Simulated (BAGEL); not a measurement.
**HSe (SMILES [SeH]): ROHF/cc-pVTZ (density fitting with qzvpp-jkfit)**

Aim: the energy change on altering one bond length of HSe at ROHF/cc-pVTZ (density fitting with qzvpp-jkfit), from 2 runs. 

The results are computed with BAGEL 1.2.2.

15 further runs of the same task are left out: 2 that didn't finish, 13 set aside as unsound or not needed.

### Step 1. The system as given

The species is HSe (2 atoms), meant as a doublet with charge 0. As SMILES, `[SeH]`. The shape is that of a PBE0-D4/def2-TZVP optimisation.

Bond lengths: Se1–H2 1.471 Å.

### Step 2. The energy at ROHF/cc-pVTZ (density fitting with qzvpp-jkfit)

input.json reads:

```json
{ "bagel": [

{
  "title": "molecule",
  "basis": "cc-pvtz.json",
  "df_basis": "qzvpp-jkfit",
  "angstrom": "true",
  "geometry": [
    { "atom": "Se", "xyz": [   -0.624700,    0.225700,   -0.315900 ] },
    { "atom": "H", "xyz": [    0.624700,   -0.225700,    0.315900 ] }
  ]
},
{ "title": "rohf", "nopen": 1 },
{ "title": "print", "file": "orbitals.molden", "orbitals": "true" }

]}
```

The basis set cc-pVTZ is read from a file made from the Basis Set Exchange's data (not shown).

Launch:

```sh
$ BAGEL_NUM_THREADS=1 BAGEL input.json > input.out
```

What it wrote:

```text
* using 1 threads per process

  ===============================================================
  ===============================================================

  *** Geometry ***

  { "atom" : "Se", "xyz" : [     -1.180512,      0.426511,     -0.596964 ] },
  { "atom" : "H", "xyz" : [      1.180512,     -0.426511,      0.596964 ] },

  Number of auxiliary basis functions:      284

  Since a DF basis is specified, we compute 2- and 3-index integrals:
    o Being stored without compression. Storage requirement is 0.007 GB

  Number of basis functions:       57
  Number of electrons      :       35

    * METHOD: MOLECULE                             0.15

  *** Open-shell HF ***

  === Nuclear Repulsion ===
    12.2308907978

      * DIIS with orbital gradients will be used.

  === ROHF iteration (cc-pvtz.json) ===
      0      -2400.43800762          0.01263530           0.05
      1      -2400.44859709          0.00396360           0.05
      2      -2400.44969269          0.00156329           0.05
      3      -2400.44985960          0.00058586           0.05
      4      -2400.44988386          0.00007769           0.05
      5      -2400.44988482          0.00001533           0.05
      6      -2400.44988496          0.00000374           0.05
      7      -2400.44988499          0.00000111           0.05
      8      -2400.44988499          0.00000013           0.05
      9      -2400.44988499          0.00000004           0.06
     10      -2400.44988499          0.00000001           0.05
     11      -2400.44988499          0.00000000           0.05
    * SCF iteration converged.

    * S^2 (ROHF) is 0.7500

    * Permanent dipole moment:
           (   -0.220361,     0.079615,    -0.111433) a.u.

    * METHOD: ROHF                                 0.81

    * METHOD: PRINT                                0.01

  ===============================================================
```

Run time: 1.1 s. Hardware: 1 thread of Arm Neoverse N1, shared host.

### Step 3. The distorted shape

input.json reads:

```json
{ "bagel" : [

{
  "title" : "molecule",
  "basis" : "cc-pvtz.json",
  "df_basis" : "qzvpp-jkfit",
  "angstrom" : "true",
  "geometry" : [
    { "atom" : "Se", "xyz" : [      -0.812122,       0.293414,      -0.410676 ] },
    { "atom" : "H", "xyz" : [       0.624700,      -0.225700,       0.315900 ] }
  ]
},

{ "title" : "rohf", "nopen" : 1 },

{ "title" : "print", "file" : "orbitals.molden", "orbitals" : "true" }

]}
```

The basis set cc-pVTZ is read from a file made from the Basis Set Exchange's data (not shown).

Launch:

```sh
$ BAGEL_NUM_THREADS=1 BAGEL input.json > input.out
```

What it wrote:

```text
* using 1 threads per process

  ===============================================================
  ===============================================================

  *** Geometry ***

  { "atom" : "Se", "xyz" : [     -1.534688,      0.554472,     -0.776065 ] },
  { "atom" : "H", "xyz" : [      1.180512,     -0.426511,      0.596964 ] },

  Number of auxiliary basis functions:      284

  Since a DF basis is specified, we compute 2- and 3-index integrals:
    o Being stored without compression. Storage requirement is 0.007 GB

  Number of basis functions:       57
  Number of electrons      :       35

    * METHOD: MOLECULE                             0.14

  *** Open-shell HF ***

  === Nuclear Repulsion ===
    10.6354692212

      * DIIS with orbital gradients will be used.

  === ROHF iteration (cc-pvtz.json) ===
      0      -2400.42069432          0.01219266           0.05
      1      -2400.43147108          0.00372034           0.05
      2      -2400.43262344          0.00161916           0.05
      3      -2400.43279848          0.00059631           0.05
      4      -2400.43283234          0.00007902           0.05
      5      -2400.43283350          0.00002463           0.05
      6      -2400.43283365          0.00000376           0.05
      7      -2400.43283374          0.00000100           0.05
      8      -2400.43283374          0.00000012           0.05
      9      -2400.43283374          0.00000003           0.05
     10      -2400.43283374          0.00000001           0.05
     11      -2400.43283374          0.00000000           0.05
    * SCF iteration converged.

    * S^2 (ROHF) is 0.7500

    * Permanent dipole moment:
           (   -0.169113,     0.061099,    -0.085517) a.u.

    * METHOD: ROHF                                 0.80

    * METHOD: PRINT                                0.01

  ===============================================================
```

Wall time 1.1 s (1 thread of Arm Neoverse N1, shared host).

### Step 4. Outcome

Level: ROHF/cc-pVTZ (density fitting with qzvpp-jkfit).

| quantity | value |
| --- | --- |
| first shape: total energy | -2400.44988 Eh |
| first shape: dipole moment | 0.66 D |
| first shape: ⟨S²⟩ | 0.750 |
| distorted shape: total energy | -2400.43283 Eh |
| distorted shape: dipole moment | 0.51 D |
| distorted shape: ⟨S²⟩ | 0.750 |
| energy change with the Se1–H2 bond stretched from 1.471 to 1.692 Å | 0.464 eV |

With the Se1–H2 bond stretched from 1.471 to 1.692 Å the energy rises by 0.46 eV (10.7 kcal/mol). The first shape isn't relaxed at this level, so the change isn't measured from a minimum.
